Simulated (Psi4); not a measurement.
**CH4F2Si (SMILES C[SiH](F)F) at B3LYP/cc-pVDZ**

What is the energy change on altering one bond length of CH4F2Si at B3LYP/cc-pVDZ? 

The calculation is run with Psi4 1.11.

2 further runs of the same task are left out: 2 set aside as unsound or not needed.

## (1) Starting point

The species is CH4F2Si (8 atoms), meant as a singlet with charge 0. SMILES: `C[SiH](F)F`. Geometry: relaxed at PBE0-D4/def2-TZVP.

Bond lengths: C1–Si2 1.840 Å, Si2–F3 1.591 Å, Si2–F4 1.591 Å, C1–H5 1.092 Å, C1–H6 1.093 Å, C1–H7 1.093 Å, Si2–H8 1.477 Å. Some angles: C1–Si2–F3 109.8°, C1–Si2–F4 109.8°, F3–Si2–F4 106.8°, C1–Si2–H8 114.8°, F3–Si2–H8 107.6°, F4–Si2–H8 107.6°, Si2–C1–H5 110.7°, Si2–C1–H6 110.6°, Si2–C1–H7 110.6°, H5–C1–H6 108.3°.

## (2) The energy at B3LYP/cc-pVDZ

ch4f2si.xyz

```xyz
8
CH4F2Si
C     -0.387100     0.881700    -0.174700
Si     0.329300    -0.775200     0.180600
F      1.916300    -0.678300     0.226700
F     -0.035400    -1.783900    -0.994000
H     -0.013400     1.269000    -1.125400
H     -0.122700     1.591000     0.613300
H     -1.476800     0.824400    -0.231400
H     -0.118100    -1.385700     1.449000
```

calc.py

```python
import psi4

psi4.set_memory(2200000000)
psi4.set_num_threads(1)
psi4.set_output_file('run.log', False)

with open('ch4f2si.xyz') as f:
    atoms = ''.join(f.readlines()[2:])
molecule = psi4.geometry('0 1\n' + atoms + 'symmetry c1\nno_reorient\nno_com')

psi4.set_options({
    'basis': 'cc-pVDZ',
    'reference': 'rks',
    'puream': True,
    'e_convergence': 1e-09,
    'd_convergence': 1e-08,
    'scf_type': 'pk',
    'dft_radial_points': 99,
    'dft_spherical_points': 590,
})

E, wfn = psi4.energy("b3lyp", molecule=molecule, return_wfn=True)
psi4.oeprop(wfn, "MULLIKEN_CHARGES", "DIPOLE", "MAYER_INDICES", title="B3LYP")
print(f'total energy {E:.8f} hartree = {E * 27.211386:.5f} eV')
for k, v in sorted(psi4.core.scalar_variables().items()):
    print(f'{k:45s} {v:18.10f}')
```

Run with:

```
$ python calc.py
```

run.log:

```text
[...]
  Running in c1 symmetry.
[...]
  Nuclear repulsion =  183.047944540804394
[...]
  Multiplicity = 1
[...]
  Nalpha       = 21
  Nbeta        = 21
[...]
    Number of basis functions: 80
[...]
   @RKS iter   1:  -529.56722497560213   -2.98859e-01   9.74108e-03 DIIS/ADIIS
[...]
   @RKS iter  10:  -529.83524343403963   -6.93490e-12   8.27229e-09 DIIS
[...]
    Orbital Energies [Eh]
    ---------------------
    Doubly Occupied:
       1A    -66.215872     2A    -24.689988     3A    -24.689979
       4A    -10.188881     5A     -5.356151     6A     -3.717625
       7A     -3.715126     8A     -3.711810     9A     -1.202607
      10A     -1.183172    11A     -0.723909    12A     -0.561185
      13A     -0.487893    14A     -0.474208    15A     -0.459294
      16A     -0.433422    17A     -0.420665    18A     -0.418170
      19A     -0.404720    20A     -0.393774    21A     -0.330611
[...]
  @RKS Final Energy:  -529.83524343403963
   => Energetics <=
    Nuclear Repulsion Energy =            183.0479445408043944
    One-Electron Energy =               -1097.9544097641914959
    Two-Electron Energy =                 424.5742757205221665
    DFT Exchange-Correlation Energy =     -39.5030539311745841
    Empirical Dispersion Energy =           0.0000000000000000
    VV10 Nonlocal Energy =                  0.0000000000000000
    Total Energy =                       -529.8352434340396258
[...]
 Multipole Moments:
 ------------------------------------------------------------------------------------
     Multipole            Electronic (a.u.)      Nuclear  (a.u.)        Total (a.u.)
 ------------------------------------------------------------------------------------
 L = 1.  Multiply by 2.5417464519 to convert [e a0] to [Debye]
 Dipole X            :        -33.5553285           33.0412944           -0.5140341
 Dipole Y            :         48.6621553          -48.0438301            0.6183252
 Dipole Z            :          9.1813326           -8.9195073            0.2618253
 Magnitude           :                                                    0.8456416
[...]
  Mulliken Charges: (a.u.)
   Center  Symbol    Alpha    Beta     Spin     Total
       1     C     3.09553  3.09553  0.00000 -0.19107
       2    SI     6.61808  6.61808  0.00000  0.76384
       3     F     4.64974  4.64974  0.00000 -0.29949
       4     F     4.64975  4.64975  0.00000 -0.29950
       5     H     0.47276  0.47276  0.00000  0.05449
       6     H     0.47558  0.47558  0.00000  0.04885
       7     H     0.47558  0.47558  0.00000  0.04884
       8     H     0.56298  0.56298  0.00000 -0.12596
   Total alpha = 21.00000, Total beta = 21.00000, Total charge = -0.00000
[...]
```

Standard output:

```text
total energy -529.83524343 hartree = -14417.55133 eV
CURRENT ENERGY                                   -529.8352434340
CURRENT REFERENCE ENERGY                         -529.8352434340
DD SOLVATION ENERGY                                 0.0000000000
DFT FUNCTIONAL TOTAL ENERGY                      -529.8352434340
DFT TOTAL ENERGY                                 -529.8352434340
DFT VV10 ENERGY                                     0.0000000000
DFT XC ENERGY                                     -39.5030539312
GRID ELECTRONS ALPHA                               21.0000010261
GRID ELECTRONS BETA                                21.0000010261
GRID ELECTRONS TOTAL                               42.0000020522
NUCLEAR REPULSION ENERGY                          183.0479445408
ONE-ELECTRON ENERGY                             -1097.9544097642
PCM POLARIZATION ENERGY                             0.0000000000
PE ENERGY                                           0.0000000000
SCF ITERATION ENERGY                             -529.8352434340
SCF ITERATIONS                                     10.0000000000
SCF TOTAL ENERGY                                 -529.8352434340
TWO-ELECTRON ENERGY                               424.5742757205
XC GRID RADIAL POINTS                              99.0000000000
XC GRID SPHERICAL POINTS                          590.0000000000
XC GRID TOTAL POINTS                           444260.0000000000
```

Wall time 24 s (1 thread of Intel Xeon Platinum 8259CL at 2.50GHz (Skylake/Cascade Lake), shared host); peak memory 1.2 GiB.

## (3) The distorted shape at the same level

ch4f2si.json

```json
{
  "schema_name": "qcschema_input",
  "schema_version": 1,
  "molecule": {
    "schema_name": "qcschema_molecule",
    "schema_version": 2,
    "symbols": ["C", "Si", "F", "F", "H", "H", "H", "H"],
    "geometry": [-1.13764347, 2.6054769, -0.53155728, 0.62228681, -1.46491569, 0.34128454, 3.62128217, -1.28180123, 0.42840091, -0.0668963, -3.37108243, -1.87838777, -0.43145282, 3.33736783, -2.32811991, -0.63799989, 3.94585964, 0.9575469, -3.19687803, 2.49719559, -0.63870475, -0.22317666, -2.61859349, 2.73821315],
    "molecular_charge": 0,
    "molecular_multiplicity": 1,
    "fix_symmetry": "c1"
  },
  "driver": "energy",
  "model": {
    "method": "b3lyp",
    "basis": "cc-pVDZ"
  },
  "keywords": {
    "puream": true,
    "e_convergence": 1e-09,
    "d_convergence": 1e-08,
    "scf_type": "pk",
    "dft_radial_points": 99,
    "dft_spherical_points": 590,
    "scf_properties": ["QUADRUPOLE", "WIBERG_LOWDIN_INDICES", "MAYER_INDICES"]
  }
}
```

Run with:

```
$ psi4 --qcschema ch4f2si.json -n 1 --memory 2200MB
```

stdout:

```text
[...]
  Running in c1 symmetry.
[...]
  Nuclear repulsion =  171.564865420333319
[...]
  Multiplicity = 1
[...]
  Nalpha       = 21
  Nbeta        = 21
[...]
    Number of basis functions: 80
[...]
   @RKS iter   1:  -529.49531404278014   -5.29224e-01   9.76913e-03 DIIS/ADIIS
[...]
   @RKS iter  11:  -529.78638035212396   -7.95808e-13   1.41135e-09 DIIS
[...]
    Orbital Energies [Eh]
    ---------------------
    Doubly Occupied:
       1A    -66.244902     2A    -24.703176     3A    -24.703168
       4A    -10.204725     5A     -5.379949     6A     -3.741369
       7A     -3.739023     8A     -3.736364     9A     -1.214203
      10A     -1.194836    11A     -0.684306    12A     -0.573764
      13A     -0.496539    14A     -0.480358    15A     -0.465572
      16A     -0.434649    17A     -0.422960    18A     -0.404030
      19A     -0.401016    20A     -0.396655    21A     -0.292190
[...]
  @RKS Final Energy:  -529.78638035212396
   => Energetics <=
    Nuclear Repulsion Energy =            171.5648654203333194
    One-Electron Energy =               -1074.6896057326382561
    Two-Electron Energy =                 412.7399201020205624
    DFT Exchange-Correlation Energy =     -39.4015601418395036
    Empirical Dispersion Energy =           0.0000000000000000
    VV10 Nonlocal Energy =                  0.0000000000000000
    Total Energy =                       -529.7863803521239561
[...]
 Multipole Moments:
 ------------------------------------------------------------------------------------
     Multipole            Electronic (a.u.)      Nuclear  (a.u.)        Total (a.u.)
 ------------------------------------------------------------------------------------
 L = 1.  Multiply by 2.5417464519 to convert [e a0] to [Debye]
 Dipole X            :          4.4026725           -4.8064238           -0.4037513
 Dipole Y            :         -6.6233638            6.9643705            0.3410067
 Dipole Z            :         -1.0402824            1.3769796            0.3366971
 Magnitude           :                                                    0.6266303
 L = 2.  Multiply by 1.3450342976 to convert [e a0^2] to [Debye ang]
 Quadrupole XX       :       -145.5611121          122.1027058          -23.4584063
 Quadrupole XY       :         54.1920153          -54.7464649           -0.5544496
[...]
```

The result, in JSON:

```text
{
 "driver": "energy",
 "model": {
  "method": "b3lyp",
  "basis": "cc-pVDZ"
 },
 "success": true,
 "return_result": -529.786380352124,
 "properties": {
  "calcinfo_nbasis": 80,
  "calcinfo_nmo": 80,
  "calcinfo_nalpha": 21,
  "calcinfo_nbeta": 21,
  "calcinfo_natom": 8,
  "nuclear_repulsion_energy": 171.56486542033332,
  "return_energy": -529.786380352124,
  "scf_one_electron_energy": -1074.6896057326383,
  "scf_two_electron_energy": 412.73992010202056,
  "scf_xc_energy": -39.401560141839504,
  "scf_dipole_moment": [-0.4037512614181962, 0.34100667457662226, 0.3366971301947195],
  "scf_total_energy": -529.786380352124,
  "scf_iterations": 11
 }
}
```

Wall time 23 s (1 thread of Intel Xeon Platinum 8259CL at 2.50GHz (Skylake/Cascade Lake), shared host); peak memory 1.2 GiB.

## (4) Outcome

Level: B3LYP/cc-pVDZ.

```
                                                          quantity          value
                                         first shape: total energy  -529.83524 Eh
                                        first shape: dipole moment         2.15 D
                                          first shape: HOMO energy       -9.00 eV
                                          first shape: LUMO energy        1.38 eV
                                        first shape: HOMO–LUMO gap       10.38 eV
                                     distorted shape: total energy  -529.78638 Eh
                                    distorted shape: dipole moment         1.59 D
                                      distorted shape: HOMO energy       -7.95 eV
                                      distorted shape: LUMO energy       -0.21 eV
                                    distorted shape: HOMO–LUMO gap        7.74 eV
energy change with the C1–Si2 bond stretched from 1.840 to 2.392 Å       1.330 eV
```

**Reading.** With the C1–Si2 bond stretched from 1.840 to 2.392 Å the energy rises by 1.33 eV (128 kJ/mol). The first shape isn't relaxed at this level, so the change isn't measured from a minimum. Mulliken charges (first shape) run from -0.30 on F4 to +0.76 on Si2; they depend strongly on the basis.
